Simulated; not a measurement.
This script for energies of removing a hydrogen of C2H7AlTe, SMILES [AlH2][CH2]C[TeH] with the program through its Python package holds a mistake.

The script, `bde_c2h7alte.py`:
```python
"""X-H bond energies of C2H7AlTe without relaxation."""

import dft as az
from ase import Atoms


def total_energy(molecule, charge=0, unpaired=0):
    calc = (
        molecule.calculation()
        .basis(gaussian="def2-TZVP")
        .functional("CAM-B3LYP")
    )
    if charge:
        calc = calc.charge(charge)
    if unpaired:
        calc = calc.spin("collinear", total=unpaired)
    report = calc.run().report
    if report["published_state_doubts"]:
        print("  doubts:", report["published_state_doubts"])
    return report["free_energy_ev"]

def without(molecule, index):
    rest = az.Crystal.molecule()
    for i, site in enumerate(molecule.cartesian_sites):
        if i != index:
            rest = rest.atom(site.symbol, site.position_ang)
    return rest

atoms = Atoms(["Al", "C", "C", "Te", "H", "H", "H", "H", "H", "H"], positions=[
    (-0.9692, 1.8032, -0.0611),
    (-0.1851, 0.2194, 0.7389),
    (0.3594, -0.6963, -0.3441),
    (1.3519, -2.4152, 0.58),
    (-1.0138, 2.0277, -1.6764),
    (-1.6848, 2.9708, 0.8635),
    (-0.931, -0.3141, 1.3267),
    (0.6654, 0.5678, 1.42),
    (-0.4082, -1.0188, -0.9757),
    (1.1769, -0.1662, -0.8904),
])
geometry = az.Crystal.molecule_from_ase(atoms)

whole = total_energy(geometry, 0)
hydrogen = total_energy(az.Crystal.molecule().atom("H", (0, 0, 0)), 0, 1)
print(f"E(molecule) = {whole:.5f} eV, E(H) = {hydrogen:.5f} eV")
for index in [5, 7, 9]:
    radical = total_energy(without(geometry, index), 0, 1)
    print(f"H{index}: homolysis {96.485332 * (radical + hydrogen - whole):.1f} kJ/mol")
```

Output of `python bde_c2h7alte.py`:
```text
E(molecule) = -16060.41481 eV, E(H) = -13.57334 eV
Traceback (most recent call last):
  File "bde_c2h7alte.py", line 47, in <module>
    radical = total_energy(without(geometry, index), 0, 1)
  File "bde_c2h7alte.py", line 17, in total_energy
    report = calc.run().report
             ~~~~~~~~^^
  ...
dft.GaussianBasisError: a molecule whose nuclei and cores have a total charge of 54 cannot have a net charge of 0 together with 1 unpaired electrons
```
(Library frames cut from the traceback.)

Why does it end like this?

The fault: an atom is missing. The change:

```diff
--- before
+++ after
@@ -28,3 +28,3 @@
 
-atoms = Atoms(["Al", "C", "C", "Te", "H", "H", "H", "H", "H", "H"], positions=[
+atoms = Atoms(["Al", "C", "C", "Te", "H", "H", "H", "H", "H", "H", "H"], positions=[
     (-0.9692, 1.8032, -0.0611),
@@ -39,2 +39,3 @@
     (1.1769, -0.1662, -0.8904),
+    (1.7038, -3.0352, -0.9608),
 ])
```

After the fix:

Output of `python bde_c2h7alte.py`:
```text
E(molecule) = -16077.11477 eV, E(H) = -13.57334 eV
H5: homolysis 363.1 kJ/mol
H7: homolysis 448.4 kJ/mol
H9: homolysis 445.9 kJ/mol
```

Caveats:
- Total energies depend on the basis set; only differences at equal settings carry meaning.
- The geometry is a force-field or estimated start, not a minimum of this method, and the basis set is short of its limit. All parts are taken at fixed geometry, without zero-point energy.
- def2 sets replace the cores of elements past krypton by effective core potentials.
- The spin-orbit lowering of heavy atoms is left out.
- The whole script took 63 s on 1 thread of Arm Neoverse V1 (shared host), peak memory 0.71 GiB.
